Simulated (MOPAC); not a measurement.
**PM6 run of C2H8Si2 (SMILES C1[SiH2]C[SiH2]1)**

Aim: the adiabatic ionisation energy of C2H8Si2 at PM6, from 2 runs. 

The results are computed with MOPAC 23.2.5.

5 further runs of the same task are left out: 5 set aside as unsound or not needed.

## Step 1: The molecule

C2H8Si2: 12 atoms, total charge 0, spin state singlet. SMILES: `C1[SiH2]C[SiH2]1`. All atoms were displaced at random from a relaxed shape. The run starts from this shape.

Bond lengths: C1–Si2 1.878 Å, Si2–C3 1.875 Å, C1–Si4 1.895 Å, C3–Si4 1.902 Å, C1–H5 1.083 Å, C1–H6 1.103 Å, Si2–H7 1.507 Å, Si2–H8 1.487 Å, C3–H9 1.088 Å, C3–H10 1.083 Å, Si4–H11 1.475 Å, Si4–H12 1.490 Å. Some angles: C1–Si2–C3 92.0°, Si2–C1–Si4 87.0°, Si2–C3–Si4 86.8°, C1–Si4–C3 90.6°, C1–Si2–H7 116.0°, C1–Si2–H8 111.8°, C3–Si2–H7 116.1°, C3–Si2–H8 112.4°, Si2–C1–H5 118.8°, Si2–C1–H6 111.7°.

## Step 2: A structure relaxation at PM6

job.mop reads:

```
PM6 GNORM=0.01 PRECISE BONDS EF DISP CYCLES=300 AUX(PRECISION=9) THREADS=1
PM6 optimise
C1[SiH2]C[SiH2]1
C     -0.412458 +1     0.240396 +1    -1.259476 +1
Si     1.232450 +1     0.177243 +1    -0.356150 +1
C      0.386004 +1    -0.011250 +1     1.306359 +1
Si    -1.199136 +1    -0.414220 +1     0.335031 +1
H     -0.533207 +1    -0.341001 +1    -2.165120 +1
H     -0.731610 +1     1.278380 +1    -1.452725 +1
H      2.120111 +1     1.385077 +1    -0.516481 +1
H      2.021173 +1    -1.026450 +1    -0.728643 +1
H      0.306321 +1     0.945968 +1     1.817060 +1
H      0.761211 +1    -0.750147 +1     2.003542 +1
H     -1.454742 +1    -1.866474 +1     0.285088 +1
H     -2.438724 +1     0.272784 +1     0.795574 +1
```

Command:

```sh
mopac job.mop
```

job.out:

```text
MOPAC v23.2.5
PM6 CALCULATION RESULTS
[...]
 *  GNORM      - EXIT WHEN GRADIENT NORM DROPS BELOW 0.010
[...]
           Empirical Formula: C2 H8 Si2  =    12 atoms
      MOLECULAR POINT GROUP   :   C2v
[...]
 CYCLE:     1 TIME:   0.016 TIME LEFT:  2.00D  GRAD.:    43.400 HEAT: -21.43432
[...]
 CYCLE:    49 TIME:   0.000 TIME LEFT:  2.00D  GRAD.:     0.009 HEAT: -26.70047
[...]
     SCF FIELD WAS ACHIEVED
[...]
                              SUM =        -26.70047 KCAL/MOL = FINAL HEAT OF FORMATION
          TOTAL ENERGY            =       -500.68951 EV
          ELECTRONIC ENERGY       =      -1816.30706 EV
          CORE-CORE REPULSION     =       1315.61756 EV
          COSMO AREA              =        131.49 SQUARE ANGSTROMS
          COSMO VOLUME            =        129.44 CUBIC ANGSTROMS
          GRADIENT NORM           =          0.00928          =       0.00268 PER ATOM
          IONIZATION POTENTIAL    =          9.587229 EV
          HOMO LUMO ENERGIES (EV) =         -9.587  0.796
          NO. OF FILLED LEVELS    =         12
          MOLECULAR WEIGHT        =         88.2562         POINT GROUP:  D2h
[...]
                             CARTESIAN COORDINATES
   1    C       -0.412275377     0.110312218    -1.337123635
   2   Si        1.154906696     0.256523376    -0.327098012
   3    C        0.422937254    -0.154664523     1.344057473
   4   Si       -1.144326665    -0.300502006     0.334089731
   5    H       -0.443931572    -0.678855149    -2.111754024
   6    H       -0.778327737     1.025455424    -1.839467962
   7    H        1.747089140     1.604460723    -0.378393831
   8    H        2.198809509    -0.694647786    -0.746325845
   9    H        0.454730049     0.634241453     2.118945874
  10    H        0.788958672    -1.070003539     1.846079869
  11    H       -1.736982379    -1.648223214     0.385504569
  12    H       -2.187932370     0.651054025     0.753224168
[...]
              NET ATOMIC CHARGES AND DIPOLE CONTRIBUTIONS
  ATOM NO.   TYPE          CHARGE      No. of ELECS.   s-Pop       p-Pop       d-Pop
    1          C          -0.860941        4.8609     1.08728     3.77366
    2         Si           0.401172        3.5988     1.13859     1.76937     0.69087
    3          C          -0.860944        4.8609     1.08728     3.77367
    4         Si           0.401172        3.5988     1.13859     1.76937     0.69086
    5          H           0.217645        0.7824     0.78235
    6          H           0.217643        0.7824     0.78236
    7          H           0.012239        0.9878     0.98776
    8          H           0.012241        0.9878     0.98776
    9          H           0.217644        0.7824     0.78236
   10          H           0.217645        0.7824     0.78235
   11          H           0.012239        0.9878     0.98776
   12          H           0.012243        0.9878     0.98776
 DIPOLE           X         Y         Z       TOTAL
 POINT-CHG.    -0.000     0.000     0.000     0.000
 HYBRID         0.000    -0.001     0.000     0.001
 SUM            0.000    -0.000     0.000     0.000
[...]
 * JOB ENDED NORMALLY *
[...]
```

Run time: 0.44 s. Hardware: 1 thread of Arm Neoverse N1, shared host.

The path in brief:

```
step  energy from the first frame kept (eV)  largest force (eV/Å)
   0                                 0.0000                1.1892
   2                                -0.0914                0.5537
   4                                -0.1425                0.5572
   6                                -0.1542                0.4785
   8                                -0.1683                0.1582
  10                                -0.1786                0.1800
  12                                -0.1828                0.0788
  14                                -0.1867                0.0981
  16                                -0.1956                0.1321
  18                                -0.2024                0.1172
  20                                -0.2099                0.1769
  22                                -0.2189                0.1596
  24                                -0.2229                0.0634
  26                                -0.2258                0.0674
  28                                -0.2271                0.0396
  30                                -0.2278                0.0273
  32                                -0.2281                0.0224
  34                                -0.2282                0.0119
  36                                -0.2283                0.0108
  38                                -0.2283                0.0076
  40                                -0.2284                0.0037
  42                                -0.2284                0.0010
  44                                -0.2284                0.0011
  46                                -0.2284                0.0006
  48                                -0.2284                0.0002
```

After the run. Bond lengths: C1–Si2 1.870 Å, Si2–C3 1.870 Å, C1–Si4 1.870 Å, C3–Si4 1.870 Å, C1–H5 1.106 Å, C1–H6 1.106 Å, Si2–H7 1.473 Å, Si2–H8 1.473 Å, C3–H9 1.106 Å, C3–H10 1.106 Å, Si4–H11 1.473 Å, Si4–H12 1.473 Å. Some angles: C1–Si2–C3 97.9°, Si2–C1–Si4 82.1°, Si2–C3–Si4 82.1°, C1–Si4–C3 97.9°, C1–Si2–H7 112.9°, C1–Si2–H8 112.9°, C3–Si2–H7 112.9°, C3–Si2–H8 112.9°, Si2–C1–H5 117.3°, Si2–C1–H6 117.2°.

## Step 3: The doublet cation: a geometry optimisation at PM6

input.mop reads:

```
PM6 CHARGE=1 UHF DOUBLET CYCLES=300 GNORM=0.05 DISP AUX(PRECISION=6) THREADS=1
PM6 optimise

C -0.412275 1 0.110312 1 -1.337124 1
Si 1.154907 1 0.256523 1 -0.327098 1
C 0.422937 1 -0.154665 1 1.344057 1
Si -1.144327 1 -0.300502 1 0.334090 1
H -0.443932 1 -0.678855 1 -2.111754 1
H -0.778328 1 1.025455 1 -1.839468 1
H 1.747089 1 1.604461 1 -0.378394 1
H 2.198810 1 -0.694648 1 -0.746326 1
H 0.454730 1 0.634241 1 2.118946 1
H 0.788959 1 -1.070004 1 1.846080 1
H -1.736982 1 -1.648223 1 0.385505 1
H -2.187932 1 0.651054 1 0.753224 1
```

Command:

```sh
mopac input.mop
```

input.out (excerpt; [...] marks lines left out):

```text
MOPAC v23.2.5
PM6 CALCULATION RESULTS
[...]
 *  GNORM      - EXIT WHEN GRADIENT NORM DROPS BELOW 0.050
[...]
           Empirical Formula: C2 H8 Si2  =    12 atoms
      MOLECULAR POINT GROUP   :   D2h
[...]
 CYCLE:     1 TIME:   0.039 TIME LEFT:  2.00D  GRAD.:   139.191 HEAT:  182.7419
[...]
 CYCLE:    31 TIME:   0.008 TIME LEFT:  2.00D  GRAD.:     0.037 HEAT:  169.6839
[...]
     SCF FIELD WAS ACHIEVED
[...]
                              SUM =        169.68391 KCAL/MOL = FINAL HEAT OF FORMATION
          TOTAL ENERGY            =       -492.17347 EV
          ELECTRONIC ENERGY       =      -1798.22123 EV
          CORE-CORE REPULSION     =       1306.04775 EV
          COSMO AREA              =        133.45 SQUARE ANGSTROMS
          COSMO VOLUME            =        131.41 CUBIC ANGSTROMS
          GRADIENT NORM           =          0.03690          =       0.01065 PER ATOM
          IONIZATION POTENTIAL    =         14.624167 EV
          ALPHA SOMO LUMO (EV)    =        -14.624 -4.066
          BETA  SOMO LUMO (EV)    =        -14.727 -7.192
          NO. OF ALPHA ELECTRONS  =         12
          NO. OF BETA  ELECTRONS  =         11
          MOLECULAR WEIGHT        =         88.2562         POINT GROUP:  C2v
[...]
                             CARTESIAN COORDINATES
[...]
              NET ATOMIC CHARGES AND DIPOLE CONTRIBUTIONS
  ATOM NO.   TYPE          CHARGE      No. of ELECS.   s-Pop       p-Pop       d-Pop
    1          C          -0.557502        4.5575     1.19843     3.35908
    2         Si           0.778625        3.2214     1.11586     1.51759     0.58792
    3          C          -0.997028        4.9970     1.09368     3.90334
    4         Si           0.778667        3.2213     1.11583     1.51749     0.58801
    5          H           0.216222        0.7838     0.78378
    6          H           0.216226        0.7838     0.78377
    7          H           0.006208        0.9938     0.99379
    8          H           0.006152        0.9938     0.99385
    9          H           0.270040        0.7300     0.72996
   10          H           0.270054        0.7299     0.72995
   11          H           0.006138        0.9939     0.99386
   12          H           0.006197        0.9938     0.99380
 DIPOLE           X         Y         Z       TOTAL
[...]
                    (S**2)  =    0.753955
[...]
 * JOB ENDED NORMALLY *
[...]
```

It took 0.34 s on 1 thread of Arm Neoverse N1, shared host.

The path in brief:

```
step  energy from the first frame kept (eV)  largest force (eV/Å)
   0                                 0.0000                3.5057
   2                                -0.2777                2.8704
   4                                -0.4927                0.4914
   6                                -0.5284                0.4004
   8                                -0.5474                0.2614
  10                                -0.5597                0.1011
  12                                -0.5644                0.0810
  14                                -0.5657                0.0293
  16                                -0.5661                0.0338
  18                                -0.5662                0.0095
  20                                -0.5662                0.0050
  22                                -0.5662                0.0044
  24                                -0.5662                0.0032
  26                                -0.5662                0.0022
  28                                -0.5662                0.0017
  30                                -0.5663                0.0010
```

After the run. Bond lengths: C1–Si2 1.993 Å, Si2–C3 1.835 Å, C1–Si4 1.993 Å, C3–Si4 1.835 Å, C1–H5 1.107 Å, C1–H6 1.107 Å, Si2–H7 1.466 Å, Si2–H8 1.466 Å, C3–H9 1.119 Å, C3–H10 1.119 Å, Si4–H11 1.466 Å, Si4–H12 1.466 Å. Some angles: C1–Si2–C3 99.7°, Si2–C1–Si4 76.3°, Si2–C3–Si4 84.3°, C1–Si4–C3 99.7°, C1–Si2–H7 101.7°, C1–Si2–H8 101.7°, C3–Si2–H7 117.6°, C3–Si2–H8 117.6°, Si2–C1–H5 118.1°, Si2–C1–H6 118.1°.

## Step 4: Results

Level: PM6.

| quantity | value |
| --- | --- |
| run 1, PM6: total energy at the end | -18.40000 Eh |
| run 1, PM6: dipole moment | 0.00 D |
| run 1, PM6: HOMO energy | -9.59 eV |
| run 1, PM6: LUMO energy | 0.80 eV |
| run 1, PM6: HOMO–LUMO gap | 10.38 eV |
| run 1, PM6: heat of formation | -26.7 kcal/mol |
| doublet cation: total energy at the end | -18.08704 Eh |
| doublet cation: HOMO energy (over α and β) | -14.62 eV |
| doublet cation: LUMO energy (over α and β) | -7.19 eV |
| doublet cation: heat of formation | 169.7 kcal/mol |
| doublet cation: ⟨S²⟩ | 0.754 |
| adiabatic ionisation energy (to the doublet cation, no zero-point term) | 8.516 eV |

**Reading.** The adiabatic ionisation energy (to the doublet cation, no zero-point term) is 8.52 eV (196 kcal/mol). The optimisation (run 1, PM6) took 48 steps and changed the energy by -0.228 eV. The optimisation (doublet cation) took 30 steps and changed the energy by -0.566 eV.
